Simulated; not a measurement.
# SiRu3F: one candidate of a structure search, part 2 of 2

Where does this trial cell of SiRu3F go when cell and atoms are let free?

DFT PBE, scalar-relativistic, plane waves, PAW. Earlier steps stand in the parts before.

## Step 4: Final relaxation

The end of the coarse run is made exact in the group found at a tolerance of 0.06 Å and reduced to its primitive cell. The moments had died out, so spin is switched off.

input.yaml reads:

```yaml
crystal:
  lattice:
    - [4.1152453409, 0.0, 0.0]
    - [0.0, 4.1152453409, 0.0]
    - [0.0, 0.0, 4.1152453409]
  atoms:
    - { symbol: Si, position: [0.0, 0.0, 0.0] }
    - { symbol: Ru, position: [0.0, 0.5, 0.5] }
    - { symbol: Ru, position: [0.5, 0.0, 0.5] }
    - { symbol: Ru, position: [0.5, 0.5, 0.0] }
    - { symbol: F, position: [0.5, 0.5, 0.5] }
basis:
  ecutwfc: 420
kpoints:
  mp_grid: { grid: [10, 10, 10] }
hamiltonian:
  xc: pbe
scf:
  occupations: { method: gaussian, width: 0.1 }
output:
  forces: true
  stress: true
  eigenvalues: true
  write_density: true
  write_potential: true
  elf: true
  volumetric_format: npy
relax:
  adjacent_minimum: "off"
  f_tol: 0.01
  max_steps: 80
  cell: { stress_tol: 0.05 }
```

On the command line:

```console
$ dft run input.yaml --threads 1 --pin off --max-ram 2048MiB --backend cpu --events-out ev --progress --plain --runs-dir out
```

Output:

```text
Warning: RAYON_NUM_THREADS=1 ignored (pool sized by the plan → 1); use --threads N
Engine: dft, aarch64-unknown-linux-gnu
Pseudopotentials: kind: paw
Pseudopotential: Si, paw, valence charge 4, recommended cutoff 420 eV (normal), Si.paw
Pseudopotential: Ru, paw, valence charge 16, recommended cutoff 420 eV (normal), Ru.paw
Pseudopotential: F, paw, valence charge 7, recommended cutoff 420 eV (normal), F.paw
Functional definition: PBE
  parameter kappa = 0.804
  parameter beta = 0.06672455060314922
  exchange = pbe_x(kappa = kappa, mu = beta*pi^2/3)
  correlation = pbe_c(beta = beta)
Crystal: 5 atoms, lattice volume = 69.693 Å³
Basis set: ecut = 420 eV, 1357 PW (Γ), exchange–correlation on 60×60×60 points (8 copies of the dense FFT grid, shifted against one another)
Bands: 36, of which v1, the nominal top of the filled ones, is band 30 counted from 1 (29 counted from 0)
Symmetry: 48 space group operations
Space group: Pm-3m (ITA 221), of the structure as read, at distance tolerance 4.1e-5 Å
k-points: 56 of 1000
Non-local potential: Si, projectors of the file, l = 0: 2, l = 1: 2, l = 2: 2
Non-local potential: Ru, projectors of the file, l = 0: 3, l = 1: 2, l = 2: 2, l = 3: 1
Non-local potential: F, projectors of the file, l = 0: 2, l = 1: 2, l = 2: 1
PAW form: soft (Blöchl's): semilocal exchange-correlation on the pseudo side does not see the compensation charge
PAW one-centre angular grid: Si, 110 points (default); XC on 64 Gauss nodes
PAW one-centre angular grid: Ru, 590 points (default); XC on 64 Gauss nodes
PAW one-centre angular grid: F, 110 points (default); XC on 64 Gauss nodes
Initial density: superposition of atomic densities (neutral atoms: chi_scale 0, normalization atom), corrected by the library's trained network
Initial wavefunctions: pseudopotential atomic-orbital guess
Functional: x = pbe(κ = 0.804, μ = 0.2195149727645171), c = pbe(β = 0.06672455060314922)
SCF iter   1: F=—  HF=-19072.540917 eV  |F-HF|=—  |Δ(HF+E_count)|=         —  Δρ=1.93e-2  dr2=5.57e-2  ethr=1.77e-3  ⟨swp⟩=5.1  Hψ=7499  notcnv=0
preconditioner: auto → Kerker (q_TF=auto, 2.654 Å⁻¹)  [metal: Δε(μ)=0.001 eV  Ē_g=5.803 eV  σ=0.100 eV  W_gap=0.01  n_scr=26 (ndim 8)  ℏωp=25.6 eV  f_vac=0.000  D(μ)=5.68/eV (n_scr^D=80)]
SCF iter   2: F=—  HF=-19072.538055 eV  |F-HF|=—  |Δ(HF+E_count)|=   2.86e-3  Δρ=1.01e-2  dr2=1.57e-2  ethr=9.44e-5  ⟨swp⟩=1.0  Hψ=2464  notcnv=0
SCF iter   3: F=—  HF=-19072.537462 eV  |F-HF|=—  |Δ(HF+E_count)|=   5.92e-4  Δρ=7.30e-4  dr2=1.73e-4  ethr=2.66e-5  ⟨swp⟩=1.0  Hψ=1973  notcnv=0
SCF iter   4: F=—  HF=-19072.537538 eV  |F-HF|=—  |Δ(HF+E_count)|=   7.55e-5  Δρ=2.20e-4  dr2=1.80e-5  ethr=2.93e-7  ⟨swp⟩=2.3  Hψ=3224  notcnv=0
SCF iter   5: F=—  HF=-19072.536455 eV  |F-HF|=—  |Δ(HF+E_count)|=   1.08e-3  Δρ=5.00e-5  dr2=1.23e-6  ethr=3.06e-8  ⟨swp⟩=2.0  Hψ=3420  notcnv=0
SCF iter   6: F=—  HF=-19072.536455 eV  |F-HF|=—  |Δ(HF+E_count)|=   3.84e-8  Δρ=1.74e-5  dr2=2.01e-7  ethr=1.69e-10  ⟨swp⟩=10.9  Hψ=14273  notcnv=0
SCF iter   7: F=-19072.536455 eV  HF=-19072.536455 eV  |F-HF|=3.26e-9  |Δ(HF+E_count)|=   1.18e-8  Δρ=4.71e-6  dr2=1.18e-8  ethr=1.69e-10  ⟨swp⟩=7.0  Hψ=11291  notcnv=0
SCF 1 converged in 7 iterations: F = -19072.536455 eV  dr2 = 1.18e-8
relax step   1: F+E_penalty+E_count = -19072.53645521 eV  Δ(F+E_penalty+E_count) = +0.000e0 eV  max|allowed force component| = 5.793e-29 eV/Å  Δτ_max = 0.0000 Å  P = +0.053 GPa  Ω = 69.693 Å³  (7 SCF iters, dr2 threshold 1.00e-7 eV, accepted)
Crystal: 5 atoms, lattice volume = 69.717 Å³
Initial density: handed on by an earlier stage of this run
Initial wavefunctions: those handed on with the density
iter 1 solved again at ethr=1.34e-8 eV; its pass at ethr=3.10e-3 eV (dr2=7.92e-6 eV) is discarded
SCF iter   1: F=—  HF=-19072.537515 eV  |F-HF|=—  |Δ(HF+E_count)|=         —  Δρ=8.21e-5  dr2=8.32e-6  ethr=1.34e-8  ⟨swp⟩=3.0  Hψ=8421  notcnv=0
preconditioner: auto → Kerker (q_TF=auto, 2.653 Å⁻¹)  [metal: Δε(μ)=0.016 eV  Ē_g=5.810 eV  σ=0.100 eV  W_gap=0.09  n_scr=26 (ndim 8)  ℏωp=25.5 eV  f_vac=0.000  D(μ)=5.82/eV (n_scr^D=80)]
SCF iter   2: F=—  HF=-19072.536429 eV  |F-HF|=—  |Δ(HF+E_count)|=   1.09e-3  Δρ=3.53e-5  dr2=2.57e-6  ethr=1.34e-8  ⟨swp⟩=2.0  Hψ=3423  notcnv=0
SCF iter   3: F=—  HF=-19072.536428 eV  |F-HF|=—  |Δ(HF+E_count)|=   7.36e-7  Δρ=1.59e-5  dr2=3.04e-7  ethr=4.35e-9  ⟨swp⟩=1.2  Hψ=2033  notcnv=0
SCF iter   4: F=—  HF=-19072.536428 eV  |F-HF|=—  |Δ(HF+E_count)|=   8.01e-8  Δρ=5.42e-6  dr2=1.69e-8  ethr=5.15e-10  ⟨swp⟩=2.3  Hψ=2779  notcnv=0
iter 5 did not close the SCF: its close was put off for the readings that it lacked (scf_convergence_deferred on its scf_iter line)
SCF iter   5: F=-19072.536428 eV  HF=-19072.536428 eV  |F-HF|=5.46e-11  |Δ(HF+E_count)|=   1.97e-9  Δρ=1.49e-6  dr2=8.99e-10  ethr=2.86e-11  ⟨swp⟩=2.3  Hψ=3476  notcnv=0
SCF iter   6: F=-19072.536428 eV  HF=-19072.536428 eV  |F-HF|=0.00e0  |Δ(HF+E_count)|=  1.60e-10  Δρ=3.44e-7  dr2=5.96e-11  ethr=1.52e-12  ⟨swp⟩=4.3  Hψ=10210  notcnv=0
SCF 2 converged in 6 iterations: F = -19072.536428 eV  dr2 = 5.96e-11
relax step   2: F+E_penalty+E_count = -19072.53642806 eV  Δ(F+E_penalty+E_count) = +2.715e-5 eV  max|allowed force component| = 8.961e-29 eV/Å  Δτ_max = 0.0000 Å  P = -0.005 GPa  Ω = 69.717 Å³  energy of the carried Pulay correction = -3.074e-5 eV  (6 SCF iters, dr2 threshold 6.98e-9 eV, accepted)
Initial wavefunctions: pseudopotential atomic-orbital guess (no wavefunctions were taken with the density)
iter 1 solved again at ethr=1.87e-7 eV; its pass at ethr=3.10e-3 eV (dr2=1.10e-4 eV) is discarded
SCF iter   1: F=—  HF=-19072.537547 eV  |F-HF|=—  |Δ(HF+E_count)|=         —  Δρ=2.47e-5  dr2=1.90e-7  ethr=1.87e-7  ⟨swp⟩=2.9  Hψ=11952  notcnv=0
preconditioner: auto → Kerker (q_TF=auto, 2.653 Å⁻¹)  [metal: Δε(μ)=0.016 eV  Ē_g=5.810 eV  σ=0.100 eV  W_gap=0.09  n_scr=26 (ndim 8)  ℏωp=25.5 eV  f_vac=0.000  D(μ)=5.81/eV (n_scr^D=80)]
SCF iter   2: F=—  HF=-19072.536458 eV  |F-HF|=—  |Δ(HF+E_count)|=   1.09e-3  Δρ=1.13e-5  dr2=4.07e-8  ethr=3.21e-10  ⟨swp⟩=3.0  Hψ=4672  notcnv=0
SCF iter   3: F=—  HF=-19072.536458 eV  |F-HF|=—  |Δ(HF+E_count)|=   2.50e-9  Δρ=7.48e-6  dr2=1.72e-8  ethr=6.90e-11  ⟨swp⟩=1.2  Hψ=2040  notcnv=0
SCF iter   4: F=—  HF=-19072.536458 eV  |F-HF|=—  |Δ(HF+E_count)|=   2.77e-9  Δρ=4.38e-6  dr2=5.74e-9  ethr=2.91e-11  ⟨swp⟩=1.4  Hψ=2062  notcnv=0
SCF iter   5: F=—  HF=-19072.536458 eV  |F-HF|=—  |Δ(HF+E_count)|=   1.32e-9  Δρ=2.70e-6  dr2=2.31e-9  ethr=9.72e-12  ⟨swp⟩=1.0  Hψ=2016  notcnv=0
SCF iter   6: F=—  HF=-19072.536458 eV  |F-HF|=—  |Δ(HF+E_count)|=  2.84e-10  Δρ=2.16e-6  dr2=1.46e-9  ethr=3.92e-12  ⟨swp⟩=1.0  Hψ=2016  notcnv=0
SCF iter   7: F=—  HF=-19072.536458 eV  |F-HF|=—  |Δ(HF+E_count)|=  2.91e-10  Δρ=1.43e-6  dr2=6.46e-10  ethr=2.47e-12  ⟨swp⟩=1.0  Hψ=2016  notcnv=0
SCF iter   8: F=—  HF=-19072.536458 eV  |F-HF|=—  |Δ(HF+E_count)|=  1.64e-10  Δρ=7.21e-7  dr2=1.66e-10  ethr=1.09e-12  ⟨swp⟩=1.0  Hψ=2016  notcnv=0
SCF iter   9: F=—  HF=-19072.536458 eV  |F-HF|=—  |Δ(HF+E_count)|=  4.37e-11  Δρ=4.03e-7  dr2=5.16e-11  ethr=1.00e-12  ⟨swp⟩=1.0  Hψ=2016  notcnv=0
SCF iter  10: F=-19072.536458 eV  HF=-19072.536458 eV  |F-HF|=3.64e-12  |Δ(HF+E_count)|=  1.46e-11  Δρ=8.20e-9  dr2=9.18e-15  ethr=1.00e-12  ⟨swp⟩=5.3  Hψ=8902  notcnv=0
SCF 3 converged in 10 iterations: F = -19072.536458 eV  dr2 = 9.18e-15
relax step   3: F+E_penalty+E_count = -19072.53645827 eV  Δ(F+E_penalty+E_count) = -3.020e-5 eV  max|allowed force component| = 7.163e-29 eV/Å  Δτ_max = 0.0000 Å  P = -0.005 GPa  Ω = 69.717 Å³  stress off target by 4.54e-3 GPa  SCF on the basis re-selected at this cell (its energy is not comparable with the rows above)  (10 SCF iters)
basis re-selected at this cell: Δ(F+E_penalty+E_count) = -3.020e-5 eV, ΔP = +0.001 GPa vs the last step (what re-selecting the basis moved, of the pressure what is left beyond the Pulay correction that the steps carried, after the strain that the cell walked since its last selection, with what the two solves' SCF thresholds leave and, on support functions, any second-order correction that the steps lacked; it is no measure of the basis error at this ecutwfc). This SCF's stress stands 4.54e-3 GPa from its target on what of the cell is left free (relax.cell.stress_tol is 5.00e-2 GPa) and its largest allowed force component is 7.16e-29 eV/Å (relax.f_tol is 1.00e-2 eV/Å): within both
SCF converged after 10 iterations
Free energy (F): -19072.536458 eV
Harris-Foulkes:  -19072.536458 eV  (|F-HF|=3.64e-12)
Internal energy: -19072.507405 eV  (E = F + TS)
E sigma→0 (E₀):  -19072.521932 eV
Entropy (-TS):   -0.029053 eV (-5.811 meV/atom)
Fermi energy:    16.812954 eV
--- Per-component energies (eV) ---
  E_band       = -411.158067
  E_kinetic    = 1795.352037
  E_local      = -6102.086707  (includes V_loc(G=0)·N_el)
  E_nonlocal   = 1140.778724
  E_hartree    = 2177.702974
  E_xc         = -701.111240
  E_vxc        = -859.550997  (∫ρ·V_xc dr)
  E_paw        = -11100.741908  (= ΣΔE_a)
  E_vpaw       = -741.058710  (= ΣTr[D̂ρ^β])
  E_aug_tail   = 0.001637  (compensation charges beyond the density's cutoff)
  E_ewald      = -6282.402922
  E_smearing   = -0.029053  (= −TS)
  E_closure    = 0.000000  (closes the sum)
  Σ components = -19072.536458   (vs F -19072.536458, Δ=0.00e0)
--- Forces (eV/Å), atoms counted from 1 ---
  atom   1  Si     0.00000000    -0.00000000     0.00000000
  atom   2  Ru     0.00000000     0.00000000     0.00000000
  atom   3  Ru     0.00000000    -0.00000000     0.00000000
  atom   4  Ru     0.00000000    -0.00000000     0.00000000
  atom   5  F     -0.00000000    -0.00000000    -0.00000000
  max |Σ_I F_I| component: 1.05e-28 eV/Å
--- Stress (GPa, compression-positive) ---
       -0.004541       0.000000       0.000000
        0.000000      -0.004541      -0.000000
        0.000000      -0.000000      -0.004541
  P = ⅓ Tr σ = -0.0045 GPa (-0.045 kbar)
--- Band table (eV; the first three rows and the last of 56) ---
  k-point 0: bands = ["-55.8585", "-55.7891", "-55.7891", "-26.3616", "-26.3616", "-26.3616", "-25.6363", "-25.6363", "-25.6363", "-25.6267", "-25.6267", "-25.6267", "-12.6956", "6.3586", "6.3586", "6.3586", "7.2828", "12.3891", "12.3891", "12.3891", "13.0060", "13.0060", "15.7413", "15.7413", "15.7413", "16.0011", "16.0011", "16.0224", "16.3377", "16.3377", "16.3377", "17.7532", "17.7532", "17.7532", "17.8343", "19.3192"]
  k-point 1: bands = ["-55.8570", "-55.7906", "-55.7891", "-26.3616", "-26.3597", "-26.3597", "-25.6411", "-25.6372", "-25.6372", "-25.6278", "-25.6278", "-25.6271", "-12.6701", "6.1911", "6.3391", "6.3391", "7.3801", "12.4172", "12.4522", "12.4522", "12.9212", "13.0950", "15.4376", "15.4376", "15.6909", "15.7268", "16.0046", "16.0940", "16.4329", "16.6632", "16.6632", "17.7441", "17.7534", "17.7611", "17.7611", "19.7209"]
  k-point 2: bands = ["-55.8526", "-55.7949", "-55.7891", "-26.3616", "-26.3545", "-26.3545", "-25.6534", "-25.6406", "-25.6406", "-25.6298", "-25.6298", "-25.6281", "-12.6027", "5.7954", "6.2892", "6.2892", "7.6355", "12.4945", "12.6035", "12.6131", "12.6131", "13.3510", "15.0998", "15.0998", "15.2879", "15.5558", "16.0109", "16.1711", "16.7882", "16.7882", "16.7981", "17.4837", "17.7540", "18.0995", "18.0995", "20.4422"]
  k-point 55: bands = ["-55.8118", "-55.8118", "-55.8118", "-26.7679", "-26.1467", "-26.1467", "-25.7964", "-25.7964", "-25.7964", "-25.5156", "-25.5156", "-25.5156", "-11.8963", "4.5827", "4.5827", "4.5827", "8.6714", "13.6405", "13.6405", "13.6405", "14.2645", "14.2645", "14.2645", "14.4956", "14.4956", "14.4956", "16.3776", "16.3776", "17.4754", "17.5927", "17.5927", "17.5927", "17.6036", "17.6036", "17.6036", "22.1849"]
--- Relaxed structure (2 steps of the walk, 2 accepted, 1 SCFs on fresh bases) ---
  F+E_penalty+E_count = -19072.53645827 eV   max|allowed force component| = 7.163e-29 eV/Å   (the final SCF, on the basis selected at the relaxed cell)
  cell:  # Å, volume = 69.7168 Å³
    - [4.115720718687804, 8.024708101613484e-36, 1.6049416203226967e-35]
    - [8.024708101613484e-36, 4.115720718687804, -4.012354050806742e-36]
    - [1.2037062152420224e-35, -4.012354050806742e-36, 4.115720718687804]
  atoms:
    - { symbol: Si, position: [-3.541983221590521e-38, 1.9138135148916527e-38, -7.617168218474237e-40] }
    - { symbol: Ru, position: [-4.9511593420079136e-39, 0.49999999999999994, 0.49999999999999994] }
    - { symbol: Ru, position: [0.49999999999999994, -1.809077451887629e-39, 0.49999999999999994] }
    - { symbol: Ru, position: [0.49999999999999994, 0.49999999999999994, 2.0947212600805795e-39] }
    - { symbol: F, position: [0.49999999999999994, 0.49999999999999994, 0.49999999999999994] }
```

It took 26 s on 1 thread of Arm Neoverse V2, shared host; peak memory 0.48 GiB.

The steps of the relaxation:

```csv
step,E - E(step 1) (eV/cell),largest force component (eV/Å),pressure (GPa),volume (Å³)
1,0.0000,0.0000,0.05,69.69
2,0.0000,0.0000,-0.01,69.72
3,0.0000,0.0000,0.00,69.72
```

Step 1 is the start. Step 3 repeats the geometry before it on a plane-wave basis chosen anew for that cell, so its energy need not be comparable with the rows above.

|  | before | after | change |
| --- | --- | --- | --- |
| a (Å) | 4.115 | 4.116 | 0.0 % |
| b (Å) | 4.115 | 4.116 | 0.0 % |
| c (Å) | 4.115 | 4.116 | 0.0 % |
| volume (Å³/atom) | 13.94 | 13.94 | 0.0 % |
| shortest distance (Å) | 2.058 | 2.058 | 0.0 % |
| space group (0.01 Å) | Pm-3m | Pm-3m | same |

Forces and stress were held to the start's 48 operations: a distortion of lower symmetry was not tested.

Density in a lattice plane of the grid's cell (edges 4.12 and 4.12 Å, at 0.500 of the third edge), which holds Ru and F.

Values in e/Å³, 12 rows by 12 columns:
```
 0.12  0.14  0.20  0.50  2.17  6.42  8.12  6.42  2.17  0.50  0.20  0.14
 0.20  0.20  0.22  0.33  0.81  2.27  3.11  2.27  0.81  0.33  0.22  0.20
 0.61  0.50  0.33  0.27  0.33  0.54  0.67  0.54  0.33  0.27  0.33  0.50
 3.14  2.17  0.81  0.33  0.37  0.85  1.24  0.85  0.37  0.33  0.81  2.17
 8.42  6.42  2.27  0.54  0.85  3.92  6.98  3.92  0.85  0.54  2.27  6.42
10.02  8.12  3.11  0.67  1.24  6.98 12.26  6.98  1.24  0.67  3.11  8.12
 8.42  6.42  2.27  0.54  0.85  3.92  6.98  3.92  0.85  0.54  2.27  6.42
 3.14  2.17  0.81  0.33  0.37  0.85  1.24  0.85  0.37  0.33  0.81  2.17
 0.61  0.50  0.33  0.27  0.33  0.54  0.67  0.54  0.33  0.27  0.33  0.50
 0.20  0.20  0.22  0.33  0.81  2.27  3.11  2.27  0.81  0.33  0.22  0.20
 0.12  0.14  0.20  0.50  2.17  6.42  8.12  6.42  2.17  0.50  0.20  0.14
 0.11  0.12  0.20  0.61  3.14  8.42 10.02  8.42  3.14  0.61  0.20  0.12
```
Columns run along the first of these edges and rows up along the second, over one cell in 12 and 12 even steps from the bottom left corner. Atoms in the plane (fractional): Ru at (1.00, 0.50), Ru at (0.50, 0.00), F at (0.50, 0.50).

ELF in the same plane.

Ten even steps from ' ' (0.13) to '@' (0.78):
```
            ..--**%%##++==++##%%**--..          
    ..........--++##%%######%%##++--..........  
    ....::....::--++**######**++--::....::....  
    ....::::......::::------::::......::::....  
..............                      ............
======--::..        ..::--::..        ..::--====
####**++--..    ..==##%%%%%%##==..    ..--++**##
####%%##==..    ==%%@@@@@@@@@@%%==    ..==##%%##
--++####++::  ..##@@@@%%##%%@@@@##..  ::++####++
..==**##++::  ..##@@@@##**##@@@@##..  ::++##**==
--++####++::  ..##@@@@%%##%%@@@@##..  ::++####++
####%%##==..    ==%%@@@@@@@@@@%%==    ..==##%%##
####**++--..    ..==##%%%%%%##==..    ..--++**##
======--::..        ..::--::..        ..::--====
..............                      ............
    ....::::......::::------::::......::::....  
    ....::....::--++**######**++--::....::....  
    ..........--++##%%######%%##++--..........  
            ..--**%%##++==++##%%**--..          
            ..--**##**--..--**##**--..          
```
Columns run along the first of these edges and rows up along the second, over one cell in 24 and 20 even steps from the bottom left corner. Atoms in the plane (fractional): Ru at (1.00, 0.50), Ru at (0.50, 0.00), F at (0.50, 0.50).

Both are smooth fields of the valence electrons: close to the nuclei they are not physical.

Outside the cores ELF peaks at 0.80 in the shell around F, 0.5 Å from F; 0.69 in the shell around Si, 0.9 Å from Si.

## Step 5: Changing settings: occupations.method tetrahedron, width left out

Edit input.yaml of step 4 so:

```diff
@@ -18,11 +18,7 @@
 scf:
-  occupations: { method: gaussian, width: 0.1 }
+  occupations: { method: tetrahedron }
 output:
   forces: true
+  eigenvalues: true
   stress: true
-  eigenvalues: true
-  write_density: true
-  write_potential: true
-  elf: true
-  volumetric_format: npy
 relax:
```

On the command line:

```console
$ dft run input.yaml --threads 1 --pin off --max-ram 2048MiB --backend cpu --events-out ev --progress --plain --runs-dir out
```

Output (excerpt; [...] marks lines left out):

```text
Warning: relax: with tetrahedron occupations the Hellmann–Feynman forces and the energy need not agree along the walk (scf.occupations.method in the input reference, under Limitations); prefer a smearing scheme for the relaxation and re-run the relaxed geometry with tetrahedron [...]
Warning: output.forces, output.stress, relax.cell or npt_langevin: where a Kohn–Sham band that disperses or a degenerate level is filled in part under the method tetrahedron, the forces or the stress that this run publishes need not agree with its energy (scf.occupations.method in the [...]
Warning: RAYON_NUM_THREADS=1 ignored (pool sized by the plan → 1); use --threads N
[...]
[... 5 set-up lines as earlier in the session ...]
[...]
Crystal: 5 atoms, lattice volume = 69.693 Å³
Basis set: ecut = 420 eV, 1357 PW (Γ), exchange–correlation on 60×60×60 points (8 copies of the dense FFT grid, shifted against one another)
[...]
Free energy (F): -19072.519354 eV
[...]
E sigma→0 (E₀):  -19072.519354 eV
Entropy (-TS):   -0.000202 eV (-0.040 meV/atom)
Fermi energy:    16.814590 eV
[...]
--- Forces (eV/Å), atoms counted from 1 ---
  atom   1  Si    -0.00000000     0.00000000     0.00000000
  atom   2  Ru     0.00000000     0.00000000     0.00000000
  atom   3  Ru     0.00000000    -0.00000000    -0.00000000
  atom   4  Ru     0.00000000     0.00000000     0.00000000
  atom   5  F      0.00000000    -0.00000000     0.00000000
[...]
--- Stress (GPa, compression-positive) ---
       -0.024941      -0.000000       0.000000
        0.000000      -0.024941       0.000000
        0.000000       0.000000      -0.024941
  P = ⅓ Tr σ = -0.0249 GPa (-0.249 kbar)
--- Band table (eV; the first three rows and the last of 56) ---
[...]
--- Relaxed structure (1 steps of the walk, 1 accepted, 1 SCFs on fresh bases) ---
  F+E_penalty+E_count = -19072.51935376 eV   max|allowed force component| = 5.606e-29 eV/Å   (the final SCF, on the basis selected at the relaxed cell)
  cell:  # Å, volume = 69.6927 Å³
    - [4.1152453409, 0.0, 0.0]
    - [0.0, 4.1152453409, 0.0]
    - [0.0, 0.0, 4.1152453409]
  atoms:
    - { symbol: Si, position: [0.0, 0.0, 0.0] }
    - { symbol: Ru, position: [0.0, 0.5, 0.5] }
    - { symbol: Ru, position: [0.5, 0.0, 0.5] }
    - { symbol: Ru, position: [0.5, 0.5, 0.0] }
    - { symbol: F, position: [0.5, 0.5, 0.5] }
```

It took 16 s on 1 thread of Arm Neoverse V2, shared host; peak memory 0.47 GiB.

```tsv
run	ending	energy change	pressure (GPa)	gap (eV)	force (eV/Å)	cycles	time
step 4	converged	0	0.0	0.00	0.00	-	26 s
variant	converged	+0.5 meV/atom (σ→0)	0.0	0.00	0.00	20	16 s
```

Changing the smearing moves the energy by +0.5 meV/atom (σ→0 values).

## Step 6: Summary of results

This closing draws on all 2 parts. Changes of volume or cell count from the first structure of part 1.

| quantity | value |
| --- | --- |
| symmetry at the end (tolerance 0.05 Å) | space group Pm-3m (No. 221) |
| conventional cell | a = 4.116 Å, b = 4.116 Å, c = 4.116 Å, α = 90.00°, β = 90.00°, γ = 90.00° |
| volume | 13.94 Å³/atom |
| energy over the elements (uncorrected; H, N, O, F and Cl as molecules) | +0.99 eV/atom |
| gap on the mesh | none (metal) |

**Reading.** The space group Pm-3m (No. 221) is kept, and the volume per atom grows by 5.9 % from the first guess. With a positive formation energy it can't be a ground state. No finished test with a distortion of lower symmetry is shown, so the end may be a saddle point. A spin-polarised run here lost its starting moments, which speaks against magnetism, though one start doesn't rule it out. Other magnetic orders were not searched.
